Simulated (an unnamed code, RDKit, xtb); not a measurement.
**Isomers of C2H10NPSi2, a sample narrowed down**

Which of a sample of isomers of C2H10NPSi2 is the most stable in the gas at 298.15 K, and what are its properties? The sample is small against all isomers, and the most stable one of this formula need not be in it.

The funnel: GFN2-xTB relaxations, single points with a density functional, relaxations at PBE0-D3(BJ)/def2-SVP, harmonic vibrations (at GFN2-xTB), and a last energy at a higher level. All values are calculated.

**1. Possible bonding patterns**

Isomers were taken from a list of plausible structures; this is a sample, not all of them. That gives 5 candidates.

```
label                    SMILES     spin
 c247     C/C=P/N([SiH3])[SiH3]  singlet
 c257  N[Si@@H]1CC[SiH2][P@@H]1  singlet
 c633       P[Si@@H]1CC[SiH2]N1  singlet
 c784         C=C[SiH2]N[SiH2]P  singlet
 c796        N[Si]1(P)C[SiH2]C1  singlet
```

Candidates are built by distance geometry, with a force field where one applies, in up to four conformers (letters a to d).

**2. Search with GFN2-xTB**

All 16 starts are relaxed the same way. One of them, c796c (taken from a list of plausible isomers, embedded by distance geometry and MMFF94), in full:

start.xyz

```xyz
16
c796c
C     -2.651901    -0.830000     0.327492
C     -0.642422     0.735493     1.206111
N     -0.121598    -2.254068     1.189360
P      0.141787    -0.940865    -1.614499
Si    -0.783526    -0.878512     0.347268
Si    -2.456165     0.441010     1.694631
H      0.896080    -2.233705     1.127694
H     -0.322980    -2.168054     2.170740
H     -0.350316     0.346132    -2.076862
H      1.349939    -0.471712    -1.287001
H     -3.143069    -1.752942     0.622922
H     -3.100077    -0.414883    -0.561435
H     -3.309947     1.678795     1.506250
H     -2.581082    -0.134023     3.121779
H     -0.568405     1.592758     0.607035
H      0.044497     0.810305     2.058085
```

On the command line:

```bash
$ xtb start.xyz --gfn 2 --opt
```

Output, shortened:

```text
* xtb version 6.7.1
[...]
          :  # basis functions                  52          :
[...]
          :  # electrons                        36          :
[...]
          :  Hamiltonian                  GFN2-xTB          :
[...]
          :  net charge                          0          :
          :  unpaired electrons                  0          :
[...]
   *** convergence criteria satisfied after 16 iterations ***
[...]
   *** GEOMETRY OPTIMIZATION CONVERGED AFTER 24 ITERATIONS ***
[...]
   *** convergence criteria satisfied after 3 iterations ***
[...]
         ::                     SUMMARY                     ::
         :::::::::::::::::::::::::::::::::::::::::::::::::::::
         :: total energy             -18.245800159208 Eh    ::
         :: gradient norm              0.000673870895 Eh/a0 ::
         :: HOMO-LUMO gap              4.328916660159 eV    ::
         ::.................................................::
         :: SCC energy               -18.456121321785 Eh    ::
         :: -> isotropic ES            0.044239408335 Eh    ::
         :: -> anisotropic ES          0.005145018263 Eh    ::
         :: -> anisotropic XC          0.006813411424 Eh    ::
         :: -> dispersion             -0.013247249390 Eh    ::
         :: repulsion energy           0.210321162577 Eh    ::
         :: add. restraining           0.000000000000 Eh    ::
         :: total charge               0.000000000000 e     ::
         :::::::::::::::::::::::::::::::::::::::::::::::::::::
[...]
        18        2.0000           -0.3610579              -9.8249 (HOMO)
        19                         -0.2019732              -5.4960 (LUMO)
[...]
     #   Z          covCN         q      C6AA      α(0)
     1   6 C        3.594    -0.268    26.741     7.488
     2   6 C        3.590    -0.267    26.745     7.495
     3   7 N        2.541    -0.405    30.534     8.206
     4  15 P        2.882    -0.275   173.167    23.646
     5  14 Si       3.991     0.516    96.305    18.766
     6  14 Si       4.085     0.457    97.733    18.904
     7   1 H        0.861     0.161     1.327     1.804
     8   1 H        0.861     0.158     1.349     1.820
     9   1 H        0.977     0.027     2.623     2.531
    10   1 H        0.977     0.024     2.660     2.549
    11   1 H        0.925     0.017     2.782     2.608
    12   1 H        0.925     0.016     2.792     2.613
    13   1 H        0.918    -0.097     5.445     3.650
    14   1 H        0.918    -0.101     5.616     3.706
[...]
     #   Z sym  total        # sym  WBO       # sym  WBO       # sym  WBO
 ---------------------------------------------------------------------------
     1   6 C    3.967 --    11 H    0.988    12 H    0.987     6 Si   0.919
                             5 Si   0.849
     2   6 C    3.966 --    15 H    0.985    16 H    0.985     6 Si   0.896
                             5 Si   0.859
     3   7 N    3.211 --     5 Si   1.134     8 H    0.967     7 H    0.962
     4  15 P    3.025 --     9 H    0.986    10 H    0.984     5 Si   0.866
     5  14 Si   3.741 --     3 N    1.134     4 P    0.866     2 C    0.859
                             1 C    0.849
     6  14 Si   3.597 --     1 C    0.919     2 C    0.896    13 H    0.883
                            14 H    0.880
     7   1 H    0.974 --     3 N    0.962
     8   1 H    0.975 --     3 N    0.967
     9   1 H    0.999 --     4 P    0.986
[...]
molecular dipole:
                 x           y           z       tot (Debye)
 q only:       -0.085       0.026       0.885
   full:        0.156       0.232       0.948       2.513
molecular quadrupole (traceless):
[...]
          | TOTAL ENERGY              -18.245800159208 Eh   |
          | GRADIENT NORM               0.000673870895 Eh/α |
          | HOMO-LUMO GAP               4.328916660159 eV   |
           -------------------------------------------------
[...]
```

Hardware: 4 threads of Intel Xeon Platinum 8488C (Sapphire Rapids), shared host.

**3. Distinct minima at GFN2-xTB**

16 of the 16 relaxations converged; 1 ended on a minimum already found. 15 distinct structures remain:

```
label  start              SMILES after     spin  energy (kcal/mol)
c633c  drawn       P[Si@@H]1CC[SiH2]N1  singlet                0.0
c633b  drawn       P[Si@@H]1CC[SiH2]N1  singlet                0.6
c247b  drawn     C/C=P/N([SiH3])[SiH3]  singlet                4.4
c247a  drawn     C/C=P/N([SiH3])[SiH3]  singlet                5.0
c257a  drawn  N[Si@@H]1CC[SiH2][P@@H]1  singlet               14.3
c257b  drawn  N[Si@@H]1CC[SiH2][P@@H]1  singlet               15.5
c257d  drawn  N[Si@@H]1CC[SiH2][P@@H]1  singlet               15.5
c257c  drawn  N[Si@@H]1CC[SiH2][P@@H]1  singlet               15.9
c784c  drawn         C=C[SiH2]N[SiH2]P  singlet               21.1
c784d  drawn         C=C[SiH2]N[SiH2]P  singlet               22.7
c784a  drawn         C=C[SiH2]N[SiH2]P  singlet               23.0
c784b  drawn         C=C[SiH2]N[SiH2]P  singlet               23.1
c796c  drawn        N[Si]1(P)C[SiH2]C1  singlet               40.8
c796a  drawn        N[Si]1(P)C[SiH2]C1  singlet               41.7
c796b  drawn        N[Si]1(P)C[SiH2]C1  singlet               42.1
```

**4. Screening with a density functional**

A choice of the minima (the low ones first, few conformers of a pattern, up to a cap) and the lowest that fell apart get a single point at r2SCAN-D4/def2-SVP on the tight-binding geometry, and one at HF/STO-3G for comparison. The lowest singlets are also tried as triplets at the same geometry (label ending in t). Within 30 kcal/mol but not screened, among others: c257d, c257c, c784a, c784b. The first, c633c:

input.yaml

```yaml
crystal:
  periodic: [false, false, false]
  atoms:
    - {symbol: C, position_ang: [1.235906, 0.897661, -1.472684]}
    - {symbol: C, position_ang: [1.956011, 1.430900, -0.231412]}
    - {symbol: "N", position_ang: [-0.451490, 0.504041, 0.620669]}
    - {symbol: P, position_ang: [-1.916233, -0.753868, -1.987625]}
    - {symbol: Si, position_ang: [-0.627394, 0.837313, -1.069350]}
    - {symbol: Si, position_ang: [1.113533, 0.738449, 1.325985]}
    - {symbol: H, position_ang: [-1.830353, -0.225846, -3.261750]}
    - {symbol: H, position_ang: [-0.889932, -1.649226, -2.231157]}
    - {symbol: H, position_ang: [-1.280765, 2.139815, -1.303138]}
    - {symbol: H, position_ang: [1.596565, -0.109547, -1.692530]}
    - {symbol: H, position_ang: [1.465209, 1.510606, -2.345587]}
    - {symbol: H, position_ang: [1.876681, 2.518938, -0.219412]}
    - {symbol: H, position_ang: [3.020326, 1.199116, -0.278753]}
    - {symbol: H, position_ang: [1.043020, 1.709124, 2.419914]}
    - {symbol: H, position_ang: [1.678694, -0.537635, 1.777443]}
    - {symbol: H, position_ang: [-1.224242, 0.170492, 1.168998]}
basis:
  gaussian: {orbitals: def2-SVP}
hamiltonian: {xc: {name: r2SCAN}, dispersion: d4}
scf: {lower_state_search: "off"}
```

On the command line:

```bash
$ dft run input.yaml --threads 4 --pin off --max-ram 7830MiB --events-out events.jsonl --progress --plain --runs-dir runs
```

Output, shortened:

```text
Warning: RAYON_NUM_THREADS=4 ignored (pool sized by the plan → 4); use --threads N
Functional definition: r2SCAN
  name "r2SCAN"
[...]
1667 factors; their error is unknown
[...]
mean field -28757.82027420 eV, -1056.8304023260 hartree, gradient 9.2e-6 eV, S^2 0.000000; 0 other end points of the search recorded, 0 dependent functions left out
reference -28757.82028673 eV, -1056.8304027866 hartree; 36, 36 occupied and 110, 110 virtual orbitals, 1667 factors
Total energy: -28757.94450396 eV, -1056.8349676857 hartree
Checks for a lower state left out: stability, starts, cluster_reference, orbital_swaps, neighbouring_geometries, increment
```

It took 1.9 s on 4 threads of Intel Xeon Platinum 8488C (Sapphire Rapids), shared host; peak memory 0.22 GiB.

Relative energies in kcal/mol, each column from its lowest structure that stays in one piece:

```
 label                    SMILES     spin  GFN2-xTB  HF/STO-3G  r2SCAN-D4/def2-SVP
 c633c       P[Si@@H]1CC[SiH2]N1  singlet       0.0        0.0                 0.0
 c633b       P[Si@@H]1CC[SiH2]N1  singlet       0.6        0.2                 0.1
 c257b  N[Si@@H]1CC[SiH2][P@@H]1  singlet      15.5        6.0                 3.5
 c257a  N[Si@@H]1CC[SiH2][P@@H]1  singlet      14.3        6.9                 5.0
 c784d         C=C[SiH2]N[SiH2]P  singlet      22.7       52.3                29.6
 c784c         C=C[SiH2]N[SiH2]P  singlet      21.1       52.8                29.8
 c247b     C/C=P/N([SiH3])[SiH3]  singlet       4.4       66.3                39.3
 c247a     C/C=P/N([SiH3])[SiH3]  singlet       5.0       66.0                41.1
c257bt  N[Si@@H]1CC[SiH2][P@@H]1  triplet         –          –               116.7
c633ct       P[Si@@H]1CC[SiH2]N1  triplet         –          –               131.3
```

Measured from c633c, GFN2-xTB misplaces c247a by 36 kcal/mol against r2SCAN-D4/def2-SVP, so minima dropped on its energies alone could hide the lowest isomer.

**5. Third filter: density-functional geometries**

3 candidates are relaxed at PBE0-D3(BJ)/def2-SVP (chosen among the lowest in one piece, one conformer a pattern). The first, c633c:

input.yaml, as its differences from that of step 4:

```diff
@@ -5,3 +5,3 @@
     - {symbol: C, position_ang: [1.956011, 1.430900, -0.231412]}
-    - {symbol: "N", position_ang: [-0.451490, 0.504041, 0.620669]}
+    - {symbol: N, position_ang: [-0.451490, 0.504041, 0.620669]}
     - {symbol: P, position_ang: [-1.916233, -0.753868, -1.987625]}
@@ -20,4 +20,10 @@
 basis:
-  gaussian: {orbitals: def2-SVP}
-hamiltonian: {xc: {name: r2SCAN}, dispersion: d4}
-scf: {lower_state_search: "off"}
+  gaussian:
+    orbitals: def2-SVP
+hamiltonian:
+  xc: pbe0
+  dispersion: d3bj
+scf:
+  lower_state_search: off
+relax:
+  f_tol: 0.006
```

On the command line:

```bash
$ dft run input.yaml --threads 4 --pin off --max-ram 7830MiB --events-out events.jsonl --progress --plain --runs-dir runs
```

Output:

```text
Warning: RAYON_NUM_THREADS=4 ignored (pool sized by the plan → 4); use --threads N
The last accepted step is kept in runs//last_step.txt (removed where the run ends without a failure and the disk answers)
Functional definition: PBE0
  name "PBE0"
  parameter a = 0.25
  parameter kappa = 0.804
  parameter beta = 0.06672455060314922
  exchange = (1 - a)*pbe_x(kappa = kappa, mu = beta*pi^2/3) + a*exact_x
  correlation = pbe_c(beta = beta)
these checks for a lower state are left out or cut short: stability, starts, cluster_reference, orbital_swaps, neighbouring_geometries, increment
1555 factors; integrals over basis functions are off by at most 4.4e-4 eV
mean field evaluation 1: about -28737.6369 eV, gradient 6.7e1 eV
mean field evaluation 2: about -28725.8772 eV, gradient 9.4e1 eV
mean field evaluation 4: about -28747.5580 eV, gradient 4.4e0 eV
mean field evaluation 8: about -28747.6212 eV, gradient 3.8e-2 eV
mean field evaluation 16: about -28747.6212 eV, gradient 7.9e-6 eV
mean field -28747.62117031 eV, -1056.4555921713 hartree, gradient 7.9e-6 eV, S^2 0.000000; 0 other end points of the search recorded, 0 dependent functions left out
the calculation of the forces begins
reference -28747.62120258 eV, -1056.4555933574 hartree; 36, 36 occupied and 110, 110 virtual orbitals, 1555 factors
relax step   1: F+E_penalty+E_count = -28748.06002363 eV  Δ(F+E_penalty+E_count) = +0.000e0 eV  max|allowed force component| = 1.025e0 eV/Å  Δτ_max = 0.0000 Å  (14 SCF iters, accepted)
these checks for a lower state are left out or cut short: stability, starts, cluster_reference, orbital_swaps, neighbouring_geometries, increment
1555 factors; integrals over basis functions are off by at most 4.2e-4 eV
mean field -28747.75724332 eV, -1056.4605927622 hartree, gradient 1.6e-6 eV, S^2 0.000000; 0 other end points of the search recorded, 0 dependent functions left out
the calculation of the forces begins
reference -28747.75727590 eV, -1056.4605939597 hartree; 36, 36 occupied and 110, 110 virtual orbitals, 1555 factors
relax step   2: F+E_penalty+E_count = -28748.19293798 eV  Δ(F+E_penalty+E_count) = -1.329e-1 eV  max|allowed force component| = 4.651e-1 eV/Å  Δτ_max = 0.0956 Å  (18 SCF iters, accepted)
these checks for a lower state are left out or cut short: stability, starts, cluster_reference, orbital_swaps, neighbouring_geometries, increment
1555 factors; integrals over basis functions are off by at most 4.4e-4 eV
mean field -28747.77304855 eV, -1056.4611735940 hartree, gradient 3.0e-6 eV, S^2 0.000000; 0 other end points of the search recorded, 0 dependent functions left out
the calculation of the forces begins
reference -28747.77308119 eV, -1056.4611747934 hartree; 36, 36 occupied and 110, 110 virtual orbitals, 1555 factors
relax step   3: F+E_penalty+E_count = -28748.20956263 eV  Δ(F+E_penalty+E_count) = -1.662e-2 eV  max|allowed force component| = 1.586e-1 eV/Å  Δτ_max = 0.0896 Å  (17 SCF iters, accepted)
[... from here on, the SCF cycles and remarks between the steps are left out ...]
relax step   4: F+E_penalty+E_count = -28748.21672122 eV  Δ(F+E_penalty+E_count) = -7.159e-3 eV  max|allowed force component| = 1.170e-1 eV/Å  Δτ_max = 0.0619 Å  (17 SCF iters, accepted)
relax step   5: F+E_penalty+E_count = -28748.21974461 eV  Δ(F+E_penalty+E_count) = -3.023e-3 eV  max|allowed force component| = 6.186e-2 eV/Å  Δτ_max = 0.0417 Å  (18 SCF iters, accepted)
relax step   6: F+E_penalty+E_count = -28748.22116365 eV  Δ(F+E_penalty+E_count) = -1.419e-3 eV  max|allowed force component| = 1.468e-2 eV/Å  Δτ_max = 0.0279 Å  (19 SCF iters, accepted)
relax step   7: F+E_penalty+E_count = -28748.22150863 eV  Δ(F+E_penalty+E_count) = -3.450e-4 eV  max|allowed force component| = 1.841e-2 eV/Å  Δτ_max = 0.0257 Å  (19 SCF iters, accepted)
relax step   8: F+E_penalty+E_count = -28748.22164721 eV  Δ(F+E_penalty+E_count) = -1.386e-4 eV  max|allowed force component| = 1.182e-2 eV/Å  Δτ_max = 0.0192 Å  (13 SCF iters, accepted)
relax step   9: F+E_penalty+E_count = -28748.22172630 eV  Δ(F+E_penalty+E_count) = -7.909e-5 eV  max|allowed force component| = 1.355e-2 eV/Å  Δτ_max = 0.0214 Å  (13 SCF iters, accepted)
relax step  10: F+E_penalty+E_count = -28748.22174476 eV  Δ(F+E_penalty+E_count) = -1.846e-5 eV  max|allowed force component| = 1.328e-2 eV/Å  Δτ_max = 0.0169 Å  (13 SCF iters, accepted)
relax step  11: F+E_penalty+E_count = -28748.22177588 eV  Δ(F+E_penalty+E_count) = -3.112e-5 eV  max|allowed force component| = 7.202e-3 eV/Å  Δτ_max = 0.0068 Å  (13 SCF iters, accepted)
relax step  12: F+E_penalty+E_count = -28748.22177314 eV  Δ(F+E_penalty+E_count) = +2.735e-6 eV  max|allowed force component| = 6.528e-3 eV/Å  Δτ_max = 0.0040 Å  (12 SCF iters, rejected (line search))
these checks for a lower state are left out or cut short: stability, starts, cluster_reference, orbital_swaps, neighbouring_geometries, increment
1555 factors; integrals over basis functions are off by at most 4.3e-4 eV
mean field -28747.78397945 eV, -1056.4615752969 hartree, gradient 2.1e-6 eV, S^2 0.000000; 0 other end points of the search recorded, 0 dependent functions left out
the calculation of the forces begins
reference -28747.78401193 eV, -1056.4615764904 hartree; 36, 36 occupied and 110, 110 virtual orbitals, 1555 factors
relax step  13: F+E_penalty+E_count = -28748.22178592 eV  Δ(F+E_penalty+E_count) = -1.004e-5 eV  max|allowed force component| = 1.617e-3 eV/Å  Δτ_max = 0.0020 Å  (12 SCF iters, accepted)
Total energy: -28748.22181840 eV, -1056.4776655815 hartree
Atom 0 at     1.187432     0.926224    -1.480293 Å, force    -0.000156     0.000458    -0.000183 eV/Å
Atom 1 at     1.951808     1.428721    -0.239638 Å, force     0.000613    -0.000054    -0.000540 eV/Å
Atom 2 at    -0.509670     0.568095     0.665539 Å, force     0.000588     0.000491     0.000299 eV/Å
Atom 3 at    -1.885455    -0.765360    -2.035907 Å, force     0.001117    -0.000029     0.000183 eV/Å
Atom 4 at    -0.656272     0.861183    -1.047458 Å, force     0.000990    -0.000144     0.000299 eV/Å
Atom 5 at     1.113155     0.703663     1.295406 Å, force    -0.001299     0.000477     0.000392 eV/Å
Atom 6 at    -1.642049    -0.263812    -3.352652 Å, force    -0.000106     0.000087     0.000299 eV/Å
Atom 7 at    -0.804850    -1.699547    -2.080158 Å, force    -0.000671     0.000094    -0.000073 eV/Å
Atom 8 at    -1.364944     2.142087    -1.380880 Å, force    -0.000324    -0.000650    -0.000155 eV/Å
Atom 9 at     1.499190    -0.102425    -1.731260 Å, force    -0.000510    -0.001028    -0.000640 eV/Å
Atom 10 at     1.386917     1.539721    -2.373866 Å, force     0.001157     0.000646    -0.000925 eV/Å
Atom 11 at     1.874659     2.527125    -0.163639 Å, force    -0.000121     0.000130     0.000528 eV/Å
Atom 12 at     3.027499     1.194148    -0.290572 Å, force    -0.001617    -0.000017    -0.000093 eV/Å
Atom 13 at     1.200528     1.604228     2.488372 Å, force     0.000108    -0.000149     0.000552 eV/Å
Atom 14 at     1.695836    -0.617487     1.702034 Å, force     0.000112    -0.000316    -0.000131 eV/Å
Atom 15 at    -1.308246     0.333766     1.244581 Å, force     0.000119     0.000005     0.000188 eV/Å
Dipole moment:     0.208938     0.073060    -0.029081 e Å
Checks for a lower state left out: stability, starts, cluster_reference, orbital_swaps, neighbouring_geometries, increment
```

Wall time 34 s (4 threads of Intel Xeon Platinum 8488C (Sapphire Rapids), shared host); peak memory 0.41 GiB.

Energy change by step (eV): 0.0000, -0.1329, -0.1495, -0.1567, -0.1597, -0.1611, -0.1615, -0.1616, -0.1617, -0.1617, -0.1618, -0.1617, -0.1618.

After the run. Bond lengths: C1–C2 1.541 Å, C1–Si5 1.895 Å, N3–Si5 1.744 Å, P4–Si5 2.266 Å, C2–Si6 1.894 Å, N3–Si6 1.746 Å, P4–H7 1.430 Å, P4–H8 1.429 Å, Si5–H9 1.501 Å, C1–H10 1.104 Å, C1–H11 1.102 Å, C2–H12 1.104 Å, C2–H13 1.102 Å, Si6–H14 1.497 Å, Si6–H15 1.500 Å, N3–H16 1.014 Å. Some angles: C1–C2–Si6 107.9°, C2–C1–Si5 108.0°, C1–Si5–N3 98.5°, C1–Si5–P4 116.9°, N3–Si5–P4 110.7°, Si5–N3–Si6 114.8°, C2–Si6–N3 98.6°, C1–C2–H12 110.2°, C1–C2–H13 112.2°, Si6–C2–H12 107.1°.

**6. Ranking at PBE0-D3(BJ)/def2-SVP**

```
label     spin  r2SCAN-D4/def2-SVP (kcal/mol)  PBE0-D3(BJ)/def2-SVP, relaxed (kcal/mol)     time
c633c  singlet                            0.0                                       0.0     34 s
c257b  singlet                            3.5                                       3.3     23 s
c784d  singlet                           29.6                                      30.1  2.4 min
```

c633c: Bond lengths: C1–C2 1.541 Å, C1–Si5 1.895 Å, N3–Si5 1.744 Å, P4–Si5 2.266 Å, C2–Si6 1.894 Å, N3–Si6 1.746 Å, P4–H7 1.430 Å, P4–H8 1.429 Å, Si5–H9 1.501 Å, C1–H10 1.104 Å, C1–H11 1.102 Å, C2–H12 1.104 Å, C2–H13 1.102 Å, Si6–H14 1.497 Å, Si6–H15 1.500 Å, N3–H16 1.014 Å. Some angles: C1–C2–Si6 107.9°, C2–C1–Si5 108.0°, C1–Si5–N3 98.5°, C1–Si5–P4 116.9°, N3–Si5–P4 110.7°, Si5–N3–Si6 114.8°, C2–Si6–N3 98.6°, C1–C2–H12 110.2°, C1–C2–H13 112.2°, Si6–C2–H12 107.1°.

c257b: Bond lengths: C1–C2 1.534 Å, C1–Si5 1.895 Å, N3–Si5 1.735 Å, P4–Si5 2.305 Å, C2–Si6 1.898 Å, P4–Si6 2.268 Å, N3–H7 1.015 Å, N3–H8 1.015 Å, Si5–H9 1.493 Å, C1–H10 1.103 Å, C1–H11 1.105 Å, C2–H12 1.103 Å, C2–H13 1.105 Å, Si6–H14 1.497 Å, Si6–H15 1.496 Å, P4–H16 1.431 Å. Some angles: C1–C2–Si6 108.5°, C2–C1–Si5 111.7°, C1–Si5–N3 110.4°, C1–Si5–P4 104.1°, N3–Si5–P4 115.1°, Si5–P4–Si6 89.4°, C2–Si6–P4 105.6°, C1–C2–H12 112.1°, C1–C2–H13 110.8°, Si6–C2–H12 110.9°.

c784d: Bond lengths: C1–C2 1.338 Å, C2–Si5 1.871 Å, N3–Si5 1.744 Å, N3–Si6 1.741 Å, P4–Si6 2.271 Å, C1–H7 1.096 Å, C1–H8 1.096 Å, C2–H9 1.099 Å, Si5–H10 1.494 Å, Si5–H11 1.497 Å, N3–H12 1.017 Å, Si6–H13 1.495 Å, Si6–H14 1.492 Å, P4–H15 1.430 Å, P4–H16 1.429 Å. Some angles: C1–C2–Si5 122.8°, C2–Si5–N3 111.8°, Si5–N3–Si6 128.5°, N3–Si6–P4 117.2°, C1–C2–H9 118.2°, Si5–C2–H9 118.9°, C2–C1–H7 121.2°, C2–C1–H8 122.4°, C2–Si5–H10 110.3°, C2–Si5–H11 108.8°.

(Continued in part 2 of 2.)
